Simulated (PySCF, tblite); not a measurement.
# C5H8BNS: geometry, infrared bands and NMR shifts

What infrared bands and NMR shifts should C5H8BNS (`Bn1ccc(SC)c1`) show?

Computed with tblite 0.8.0 and PySCF 2.14.0, with density-fitted response routines of our own, on a single molecule in the gas phase. Atoms are numbered from 0 throughout.

## Step 1: Starting geometry

16 atoms, charge 0, multiplicity 1; geometry from: force field or distance geometry start.

Bonds of the start (Å): B0–N1 1.51, N1–C2 1.37, C2–C3 1.37, C3–C4 1.36, C4–S5 1.79, S5–C6 1.82, C4–C7 1.38, C7–N1 1.34, B0–H8 1.19, B0–H9 1.18, C2–H10 1.08, C3–H11 1.09, C6–H12 1.12, C6–H13 1.11, C6–H14 1.10, C7–H15 1.07.

## Step 2: Optimising the geometry with GFN2-xTB

The job: settings as JSON, then the geometry in Å.

```
{"job": {"kind": "relax", "xc": "GFN2-xTB", "basis": "xTB"}, "charge": 0, "multiplicity": 1}
B     -2.901700     0.697200    -0.070700
N     -1.556100     0.043700     0.116100
C     -1.091900    -0.539900     1.262000
C      0.173600    -1.021600     1.052300
C      0.495200    -0.732500    -0.240200
S      2.026500    -1.132000    -1.080100
C      2.831600     0.435900    -0.607700
C     -0.576100    -0.071000    -0.797200
H     -3.679900     0.738800     0.822600
H     -3.200200     1.173000    -1.109400
H     -1.666500    -0.600300     2.180300
H      0.790000    -1.545100     1.786100
H      2.876500     0.516400     0.512100
H      2.266600     1.291000    -1.020800
H      3.858100     0.460700    -1.011900
H     -0.653400     0.294800    -1.805000
```

Launch:

```sh
$ OMP_NUM_THREADS=1 python probes_run.py task.json out
```

One launch serves the whole session: the jobs run in the order shown.

The log of the run:

```text
step      E/eV     max force
  0    -603.75408    3.099
  1    -603.96661    1.270
  2    -604.00310    0.527
  3    -604.03340    0.397
  4    -604.05030    0.302
  5    -604.06522    0.288
  6    -604.07362    0.278
  7    -604.08114    0.197
  8    -604.08580    0.150
  9    -604.08869    0.147
 10    -604.08996    0.096
 11    -604.09040    0.043
 12    -604.09058    0.042
 13    -604.09078    0.050
 14    -604.09110    0.072
 15    -604.09148    0.065
 16    -604.09181    0.049
 17    -604.09207    0.042
 18    -604.09231    0.042
 19    -604.09256    0.045
 20    -604.09279    0.044
 21    -604.09297    0.043
 22    -604.09313    0.040
 23    -604.09325    0.030
 24    -604.09333    0.022
 25    -604.09339    0.022
 26    -604.09347    0.029
 27    -604.09360    0.045
 28    -604.09376    0.047
 29    -604.09393    0.036
 30    -604.09406    0.030
 31    -604.09415    0.026
 32    -604.09424    0.028
 33    -604.09430    0.021
 34    -604.09434    0.019
 35    -604.09437    0.016
 36    -604.09441    0.025
 37    -604.09446    0.023
 38    -604.09450    0.019
 39    -604.09453    0.018
 40    -604.09458    0.022
 41    -604.09465    0.033
 42    -604.09473    0.031
 43    -604.09481    0.023
 44    -604.09489    0.026
 45    -604.09499    0.031
 46    -604.09511    0.042
 47    -604.09523    0.036
 48    -604.09532    0.025
 49    -604.09540    0.022
 50    -604.09548    0.032
 51    -604.09559    0.039
 52    -604.09570    0.030
 53    -604.09577    0.017
 54    -604.09582    0.017
 55    -604.09586    0.024
 56    -604.09590    0.024
 57    -604.09595    0.018
 58    -604.09601    0.018
 59    -604.09608    0.029
 60    -604.09615    0.036
 61    -604.09622    0.030
 62    -604.09626    0.019
 63    -604.09631    0.018
 64    -604.09637    0.028
 65    -604.09646    0.042
 66    -604.09663    0.052
 67    -604.09688    0.054
 68    -604.09726    0.056
 69    -604.09785    0.067
 70    -604.09882    0.088
 71    -604.10034    0.108
 72    -604.10151    0.127
 73    -604.09965    0.323
 74    -604.10415    0.193
 75    -604.09979    0.205
 76    -604.10689    0.110
 77    -604.10852    0.133
 78    -604.11067    0.130
 79    -604.11756    0.157
 80    -604.11885    0.105
 81    -604.12036    0.205
 82    -604.12016    0.201
 83    -604.12198    0.089
 84    -604.12265    0.087
 85    -604.12381    0.123
 86    -604.12507    0.092
 87    -604.12575    0.061
 88    -604.12630    0.067
 89    -604.12687    0.058
 90    -604.12746    0.058
 91    -604.12793    0.053
 92    -604.12818    0.034
 93    -604.12831    0.023
 94    -604.12837    0.023
 95    -604.12850    0.026
 96    -604.12870    0.036
 97    -604.12897    0.042
 98    -604.12923    0.048
 99    -604.12949    0.052
100    -604.12982    0.053
101    -604.13031    0.061
102    -604.13101    0.066
103    -604.13182    0.058
104    -604.13252    0.053
105    -604.13295    0.042
106    -604.13324    0.030
107    -604.13349    0.029
108    -604.13374    0.031
109    -604.13395    0.057
110    -604.13431    0.047
111    -604.13478    0.052
112    -604.13572    0.059
113    -604.13646    0.082
114    -604.13762    0.101
115    -604.13895    0.093
116    -604.13972    0.188
117    -604.14094    0.109
118    -604.14175    0.078
119    -604.14324    0.118
120    -604.14434    0.140
121    -604.14601    0.111
122    -604.14766    0.153
123    -604.15003    0.066
124    -604.15118    0.203
125    -604.15266    0.112
126    -604.15323    0.060
127    -604.15410    0.088
128    -604.15474    0.079
129    -604.15553    0.076
130    -604.15617    0.052
131    -604.15651    0.064
132    -604.15669    0.091
133    -604.15715    0.050
134    -604.15742    0.034
135    -604.15772    0.034
136    -604.15786    0.030
137    -604.15799    0.031
138    -604.15813    0.025
139    -604.15827    0.027
140    -604.15838    0.026
141    -604.15848    0.026
142    -604.15861    0.028
143    -604.15882    0.031
144    -604.15917    0.034
145    -604.15963    0.041
146    -604.16005    0.039
147    -604.16033    0.039
148    -604.16055    0.037
149    -604.16074    0.026
150    -604.16093    0.054
151    -604.16109    0.040
152    -604.16125    0.027
153    -604.16134    0.024
154    -604.16148    0.028
155    -604.16157    0.022
156    -604.16164    0.036
157    -604.16173    0.023
158    -604.16182    0.020
159    -604.16189    0.018
160    -604.16192    0.011
161    -604.16194    0.016
162    -604.16196    0.007
```

Along the way: (not every step is listed)

```csv
step,energy from step 0 (eV),largest force (eV/Å)
0,0.0000,3.0991
1,-0.2125,1.2699
2,-0.2490,0.5269
3,-0.2793,0.3972
4,-0.2962,0.3018
5,-0.3111,0.2876
6,-0.3195,0.2780
7,-0.3271,0.1966
8,-0.3317,0.1503
22,-0.3390,0.0401
36,-0.3403,0.0253
50,-0.3414,0.0322
64,-0.3423,0.0281
78,-0.3566,0.1305
92,-0.3741,0.0335
106,-0.3792,0.0304
120,-0.3903,0.1405
134,-0.4033,0.0343
148,-0.4065,0.0370
157,-0.4076,0.0232
158,-0.4077,0.0199
159,-0.4078,0.0178
160,-0.4078,0.0110
161,-0.4079,0.0157
162,-0.4079,0.0071
```

Close pairs (by a distance rule), those that changed most:

```csv
bond,before (Å),after (Å),change (Å)
B0–N1,1.508,1.408,-0.099
C3–C4,1.363,1.430,+0.067
C6–H12,1.124,1.086,-0.038
C4–S5,1.792,1.754,-0.037
N1–C7,1.344,1.382,+0.037
C3–H11,1.092,1.072,-0.020
C6–H13,1.105,1.086,-0.019
C6–H14,1.103,1.085,-0.018
```

The final coordinates are the input of the step that follows.

## Step 3: Vibrational analysis with GFN2-xTB

The job: settings as JSON, then the geometry in Å.

```
{"job": {"kind": "ir", "xc": "GFN2-xTB", "basis": "xTB"}, "charge": 0, "multiplicity": 1}
B     -3.174811     0.144570    -0.004635
N     -1.769796     0.068506     0.054756
C     -1.003285    -0.070781     1.194461
C      0.312202    -0.105326     0.871377
C      0.387990     0.018174    -0.550943
S      1.818712     0.037089    -1.565899
C      3.141731    -0.092105    -0.325546
C     -0.890843     0.121078    -1.010196
H     -3.782404     0.087751     0.992150
H     -3.689628     0.262530    -1.046313
H     -1.467912    -0.135289     2.158420
H      1.132663    -0.206643     1.553184
H      3.049630    -1.030310     0.213538
H      3.096426     0.756466     0.350638
H      4.074190    -0.073712    -0.880686
H     -1.242467     0.226945    -2.015717
```

The log of the run:

```text
mode    cm-1     km/mol
  1      21.7      3.01
  2     139.9      0.48
  3     172.6      0.65
  4     195.7      0.00
  5     258.9      0.79
  6     263.1      0.46
  7     375.7      0.58
  8     389.7      0.06
  9     453.1      2.09
 10     585.4      0.02
 11     606.0      1.01
 12     703.8      0.75
 13     729.9      7.84
 14     751.4      6.79
 15     788.1     10.75
 16     821.6      2.77
 17     842.2    137.16
 18     887.2     29.01
 19     902.1     10.28
 20     939.7      0.97
 21     952.9      9.07
 22     989.4      6.34
 23    1091.9      9.09
 24    1104.7      1.54
 25    1175.5      7.66
 26    1195.5      3.12
 27    1303.7     36.87
 28    1312.6      0.34
 29    1324.7    160.82
 30    1431.5    193.32
 31    1452.2      5.89
 32    1452.8      8.56
 33    1492.2     78.32
 34    1569.3     34.28
 35    2645.3    154.55
 36    2687.5    119.63
 37    3027.0      4.38
 38    3033.8      8.68
 39    3059.1      4.32
 40    3162.4     10.00
 41    3177.8     22.68
 42    3186.9      8.97
```

Which atoms move in the most intense modes:

```csv
cm⁻¹,km/mol,atoms
842,137.2,"H8 35 %, H9 35 %, B0 27 %"
1304,36.9,"N1 43 %, C7 17 %, C2 12 %, C4 11 %"
1325,160.8,"C3 27 %, C4 26 %, N1 14 %"
1432,193.3,"N1 42 %, B0 17 %, C4 14 %, C3 12 %"
1492,78.3,"C7 28 %, C2 26 %, C4 18 %, C3 10 %"
1569,34.3,"C3 28 %, C2 26 %, C4 23 %, C7 19 %"
2645,154.6,"H8 58 %, H9 38 %"
2688,119.6,"H9 54 %, H8 35 %, B0 11 %"
```

## Step 4: Nuclear shieldings: PBE0/pcSseg-1

Settings changed since step 3:

```diff
@@ -1,2 +1,2 @@
-{"job": {"kind": "ir", "xc": "GFN2-xTB", "basis": "xTB"}, "charge": 0, "multiplicity": 1}
+{"job": {"kind": "nmr", "xc": "PBE0", "basis": "pcSseg-1"}, "charge": 0, "multiplicity": 1}
 B     -3.174811     0.144570    -0.004635
```

Level: GIAO PBE0/pcSseg-1 NMR shielding, non-relativistic, gas phase.

The log of the run:

```text
coarse grid: 14168 points
cycle   1  E = -672.5415124084  dE =  1.293e+00  |g| = 3.034e-01  |ddm| = 3.828e+00
cycle   2  E = -672.5466958627  dE = -5.183e-03  |g| = 2.902e-01  |ddm| = 6.606e-01
cycle   3  E = -672.5659285870  dE = -1.923e-02  |g| = 9.629e-02  |ddm| = 3.312e-01
cycle   4  E = -672.5681146156  dE = -2.186e-03  |g| = 3.221e-02  |ddm| = 1.280e-01
cycle   5  E = -672.5683478920  dE = -2.333e-04  |g| = 1.123e-02  |ddm| = 3.607e-02
cycle   6  E = -672.5683787308  dE = -3.084e-05  |g| = 2.190e-03  |ddm| = 1.281e-02
cycle   7  E = -672.5683794944  dE = -7.636e-07  |g| = 9.707e-04  |ddm| = 2.242e-03
final grid: 132968 points
cycle   8  E = -672.6162990286  dE = -4.269e-05  |g| = 9.491e-03  |ddm| = 4.465e-02
cycle   9  E = -672.6162846920  dE =  1.434e-05  |g| = 1.224e-02  |ddm| = 2.054e-02
cycle  10  E = -672.6163218259  dE = -3.713e-05  |g| = 1.083e-03  |ddm| = 1.239e-02
cycle  11  E = -672.6163220813  dE = -2.554e-07  |g| = 3.186e-04  |ddm| = 1.001e-03
cycle  12  E = -672.6163220999  dE = -1.866e-08  |g| = 1.083e-04  |ddm| = 3.500e-04
cycle  13  E = -672.6163221026  dE = -2.638e-09  |g| = 4.786e-05  |ddm| = 1.582e-04
cycle  14  E = -672.6163221032  dE = -6.105e-10  |g| = 9.628e-06  |ddm| = 5.387e-05
converged SCF energy = -672.6163221032

GIAO shielding tensors (ppm)
atom      isotropic    diamagn.    paramagn.     s11        s22        s33       span
  0 B       55.355     193.424    -138.069      8.479     42.224    115.363    106.884
  1 N       32.870     328.622    -295.752    -91.335     -8.883    198.829    290.164
  2 C       51.616     252.529    -200.914    -34.102     65.016    123.933    158.034
  3 C       68.628     253.292    -184.664    -23.280     71.053    158.111    181.391
  4 C       50.763     263.111    -212.348    -23.307     43.106    132.490    155.797
  5 S      535.085    1055.590    -520.505    400.245    460.983    744.027    343.782
  6 C      167.773     251.384     -83.611    155.186    163.968    184.165     28.979
  7 C       60.561     249.501    -188.941    -18.712     79.819    120.575    139.288
  8 H       26.182      29.587      -3.405     24.614     25.500     28.430      3.816
  9 H       26.151      29.787      -3.636     24.488     25.352     28.612      4.124
 10 H       24.703      31.964      -7.261     21.657     25.146     27.307      5.650
 11 H       25.252      34.148      -8.897     21.777     24.483     29.494      7.717
 12 H       29.125      30.607      -1.482     24.457     26.832     36.085     11.629
 13 H       29.165      30.640      -1.475     24.528     26.882     36.084     11.556
 14 H       29.528      27.643       1.885     24.339     26.690     37.555     13.217
 15 H       24.837      32.825      -7.987     21.045     24.796     28.671      7.626
```

Run time: 52 s. Hardware: 1 thread of Arm Neoverse N1, shared host; peak memory 0.82 GiB.

The references, computed at this level on geometries of the same kind, shield at (ppm): ¹H TMS 31.72, ¹³C TMS 186.9, ¹⁵N NH3 267.7, ¹¹B BF3·OEt2 100.1, ³³S CS2 504. Their shielding less the atom's gives the shift. The references are single molecules in the gas phase, so shifts against H2O, NH3, PH3, H3PO4 or CFCl3 are not on the usual liquid scales and can be off by tens of ppm. Atoms listed in one row are averaged.

```csv
atoms,environment,σ (ppm),δ (ppm),δ scaled to CDCl3
C4,aromatic carbon bearing sulfur,50.8,136.2,126.6
C2,aromatic CH next to a ring nitrogen,51.6,135.3,130.1
C7,aromatic CH next to a ring nitrogen,60.6,126.4,121.4
C3,aromatic CH,68.6,118.3,113.5
C6,methyl carbon bonded to S,167.8,19.2,12.4
H10,hydrogen on an aromatic CH next to a ring nitrogen,24.70,7.01,6.72
H15,hydrogen on an aromatic CH next to a ring nitrogen,24.84,6.88,6.59
H11,hydrogen on an aromatic CH,25.25,6.47,6.20
"H8, H9",hydrogen on a boron bonded to N,26.17,5.55,–
"H12, H13, H14",hydrogen on a methyl carbon bonded to S,29.27,2.44,2.41
B0,"boron bonded to N, 2 H",55.4,44.7,–
N1,pyrrole-type ring nitrogen,32.9,234.9,–
S5,sulfide sulfur,535,-31,–
```

The scaled column applies a straight-line fit of computed shieldings to shifts measured in CDCl3, with any fitted terms for Cl, Br or S neighbours (root-mean-square error 0.16 ppm for H, 1.9 ppm for C).

Charges from the same density, by scheme (e):

```csv
atoms,Mulliken,IAO,Hirshfeld,ESP fit
B0,0.20,0.04,0.15,0.14
N1,-0.56,-0.13,-0.06,0.39
C2,0.20,-0.08,-0.02,-0.50
C3,-0.13,-0.21,-0.09,-0.02
C4,-0.36,-0.15,-0.05,0.08
S5,0.09,0.16,0.01,-0.11
C6,-0.40,-0.50,-0.12,-0.50
C7,0.24,-0.12,-0.04,-0.51
```

Mayer bond orders: B0–N1 1.15, N1–C2 1.07, C2–C3 1.60, C3–C4 1.21, C4–S5 1.03, S5–C6 1.01, C4–C7 1.54, C7–N1 1.05.

Ring of atoms N1, C2, C3, C4, C7: NICS(0) -9.3, NICS(1) -9.2, NICS(1)zz -23.2 ppm (means of both faces).

## Step 5: Outcome

| quantity | value |
| --- | --- |
| strongest single infrared mode (GFN2-xTB) | 1432 cm⁻¹, 193 km/mol |
| zero-point energy (GFN2-xTB) | 75.3 kcal/mol |
| ¹³C shifts against TMS (PBE0/pcSseg-1) | 136.2, 135.3, 126.4, 118.3, 19.2 ppm |
| ¹H shifts against TMS (PBE0/pcSseg-1, means over atoms taken as alike) | 7.01, 6.88, 6.47, 5.55, 2.44 ppm |
| ¹¹B shifts against BF3·OEt2 (PBE0/pcSseg-1) | 44.7 ppm |
| ¹⁵N shifts against NH3 (PBE0/pcSseg-1) | 234.9 ppm |
| ³³S shifts against CS2 (PBE0/pcSseg-1) | -31 ppm |

Relaxing lowered the energy by 0.408 eV in 162 steps; the close pair that moved most is B0–N1, from 1.508 to 1.408 Å. No mode is imaginary among the 42: a minimum at this level. The strongest single mode, at 1432 cm⁻¹, is spread over several atoms, N1, B0, C4, C3 among them. GFN2-xTB is a fitted tight-binding method: band positions and strengths are rough. Its intensities can rank the bands wrongly. At PBE0/pcSseg-1: The largest span, 344 ppm, is at S5, where the paramagnetic term is -521 ppm. NICS(1)zz of -23 ppm above the planar ring from N1 marks a diatropic (aromatic) ring current.
